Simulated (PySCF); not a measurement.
# CH2ClNOSn (SMILES O=C=[N][SnH2][Cl]) at 3 levels

We compute a comparison of 3 runs (MP2/ccECP-cc-pVDZ, MP2/ccECP-aug-cc-pVDZ, MP2/ccECP-cc-pVTZ) of CH2ClNOSn. 

The calculation is run with PySCF 2.14.0.

## Step 1: The structure to begin with

CH2ClNOSn has 7 atoms, charge 0, and is taken as a singlet. SMILES: `O=C=[N][SnH2][Cl]`. The coordinates come from a PBE0-D4/def2-TZVP relaxation. This is one conformer, not always the lowest.

Bond lengths: O1–C2 1.165 Å, C2–N3 1.203 Å, N3–Sn4 2.008 Å, Sn4–Cl5 2.319 Å, Sn4–H6 1.693 Å, Sn4–H7 1.693 Å. Angles: O1–C2–N3 176.3°, C2–N3–Sn4 137.3°, N3–Sn4–Cl5 106.6°, N3–Sn4–H6 107.1°, N3–Sn4–H7 107.1°, Cl5–Sn4–H6 108.5°, Cl5–Sn4–H7 108.5°, H6–Sn4–H7 118.5°.

## Step 2: The energy at MP2/ccECP-cc-pVDZ (core potential) (run 1)

job.py reads:

```python
from pyscf import gto, scf, mp

system = gto.Mole()
system.atom = [
    ('O', (-0.337900, -2.797800, -1.055800)),
    ('C', (-0.098100, -1.895300, -0.359700)),
    ('N', (0.169600, -1.013400, 0.414200)),
    ('Sn', (0.155400, 0.994200, 0.425400)),
    ('Cl', (-0.627400, 1.662800, -1.653100)),
    ('H', (-0.963200, 1.477700, 1.601100)),
    ('H', (1.762700, 1.504000, 0.582300)),
]
system.basis = 'ccecp-cc-pvdz'
system.verbose = 3
system.ecp = {'O': 'ccecp', 'C': 'ccecp', 'N': 'ccecp', 'Sn': 'ccecp', 'Cl': 'ccecp', 'H': 'ccecp'}
system.max_memory = 1860
system.build()

myscf = scf.RHF(system)
myscf.conv_tol = 1e-10
myscf.kernel()
if not myscf.converged:
    myscf = myscf.newton().run(myscf.mo_coeff, myscf.mo_occ)

pt = mp.MP2(myscf).run()
energy = pt.e_tot
print(f'total energy: {energy:.8f} hartree')
```

On the command line:

```console
$ OMP_NUM_THREADS=1 python job.py
```

The program printed:

```text
converged SCF energy = -50.217284339268
E(RMP2) = -50.8669771780942  E_corr = -0.64969283882628
E(SCS-RMP2) = -50.8504416413175  E_corr = -0.633157302049519
total energy: -50.86697718 hartree
```

Run time: 5.1 s. Hardware: 1 thread of Intel Xeon Platinum 8488C (Sapphire Rapids), shared host; peak memory 0.17 GiB.

## Step 3: The energy at MP2/ccECP-aug-cc-pVDZ (core potential) (run 2)

run.py reads:

```python
# O=C=[N][SnH2][Cl]
from pyscf import gto, mp

mol = gto.Mole()
mol.atom = '''
O     -0.337900    -2.797800    -1.055800
C     -0.098100    -1.895300    -0.359700
N      0.169600    -1.013400     0.414200
Sn     0.155400     0.994200     0.425400
Cl    -0.627400     1.662800    -1.653100
H     -0.963200     1.477700     1.601100
H      1.762700     1.504000     0.582300
'''
mol.verbose = 4
mol.ecp = {'O': 'ccecp', 'C': 'ccecp', 'N': 'ccecp', 'Sn': 'ccecp', 'Cl': 'ccecp', 'H': 'ccecp'}
mol.max_memory = 1860
mol.basis = 'ccecp-aug-cc-pvdz'
mol.spin = 0
mol.build()

mf = mol.RHF()
mf.conv_tol = 1e-10
mf.kernel()
if not mf.converged:
    mf = mf.newton().run(mf.mo_coeff, mf.mo_occ)

pt = mp.MP2(mf).run()
etot = pt.e_tot
print(f'total energy: {etot:.8f} hartree')
```

On the command line:

```console
$ OMP_NUM_THREADS=1 python run.py
```

The program printed:

```text
PySCF version 2.14.0

[... 65 lines left out ...]
converged SCF energy = -50.2403501411101
[... 1 line left out ...]
******** <class 'pyscf.mp.mp2.RMP2'> ********
nocc = 14, nmo = 128
E(RMP2) = -50.9476109548077  E_corr = -0.707260813697592
E(SCS-RMP2) = -50.9302933599952  E_corr = -0.689943218885067
E_corr(same-spin) = -0.183195874098511
E_corr(oppo-spin) = -0.524064939599081
total energy: -50.94761095 hartree
```

Run time: 11 s. Hardware: 1 thread of Intel Xeon Platinum 8488C (Sapphire Rapids), shared host; peak memory 0.49 GiB.

## Step 4: The energy at MP2/ccECP-cc-pVTZ (core potential) (run 3)

calc.py reads:

```python
# O=C=[N][SnH2][Cl]
from pyscf import gto, mp

mol = gto.M(
    atom='''
O       -0.337900      -2.797800      -1.055800
C       -0.098100      -1.895300      -0.359700
N        0.169600      -1.013400       0.414200
Sn       0.155400       0.994200       0.425400
Cl      -0.627400       1.662800      -1.653100
H       -0.963200       1.477700       1.601100
H        1.762700       1.504000       0.582300
''',
    verbose=4,
    charge=0,
    basis='ccecp-cc-pvtz',
    spin=0,
    max_memory=1860,
    ecp='ccecp',
)

hf = mol.RHF()
hf.conv_tol = 1e-10
hf.kernel()
if not hf.converged:
    hf = hf.newton().run(hf.mo_coeff, hf.mo_occ)

pt = mp.MP2(hf).run()
etot = pt.e_tot
print('Final energy', etot)
```

On the command line:

```console
$ OMP_NUM_THREADS=1 python calc.py
```

The program printed:

```text
PySCF version 2.14.0

[... 65 lines left out ...]
converged SCF energy = -50.2597422536686
[... 1 line left out ...]
******** <class 'pyscf.mp.mp2.RMP2'> ********
nocc = 14, nmo = 173
E(RMP2) = -51.1240324726565  E_corr = -0.864290218987966
E(SCS-RMP2) = -51.1125137292819  E_corr = -0.852771475613308
E_corr(same-spin) = -0.212742446737213
E_corr(oppo-spin) = -0.651547772250753
Final energy -51.12403247265653
```

Run time: 22 s. Hardware: 1 thread of Intel Xeon Platinum 8488C (Sapphire Rapids), shared host; peak memory 1.3 GiB.

## Step 5: Overview of the runs

| run | level | energy (Eh) | dipole moment (D) of the reference | HOMO energy (eV) | LUMO energy (eV) | wall time |
| --- | --- | --- | --- | --- | --- | --- |
| 1 | MP2/ccECP-cc-pVDZ (core potential) | -50.866977 | 4.32 | -11.89 | 2.52 | 5.1 s |
| 2 | MP2/ccECP-aug-cc-pVDZ (core potential) | -50.947611 | 3.96 | -11.88 | 0.56 | 11 s |
| 3 | MP2/ccECP-cc-pVTZ (core potential) | -51.124032 | 3.96 | -11.92 | 2.13 | 22 s |

## Step 6: Outcome

| quantity | value |
| --- | --- |
| run 3: total energy | -51.12403 Eh |
| run 3: dipole moment (Hartree–Fock density) | 3.96 D |
| run 3: HOMO energy (Hartree–Fock orbitals) | -11.92 eV |
| run 3: LUMO energy (Hartree–Fock orbitals) | 2.13 eV |
| run 3: HOMO–LUMO gap (Hartree–Fock orbitals) | 14.05 eV |
| run 3: correlation energy | -864.3 mEh |

**Reading.** Over the runs the total energy spans 6.995 eV. All runs together took 38 s, the longest 22 s.
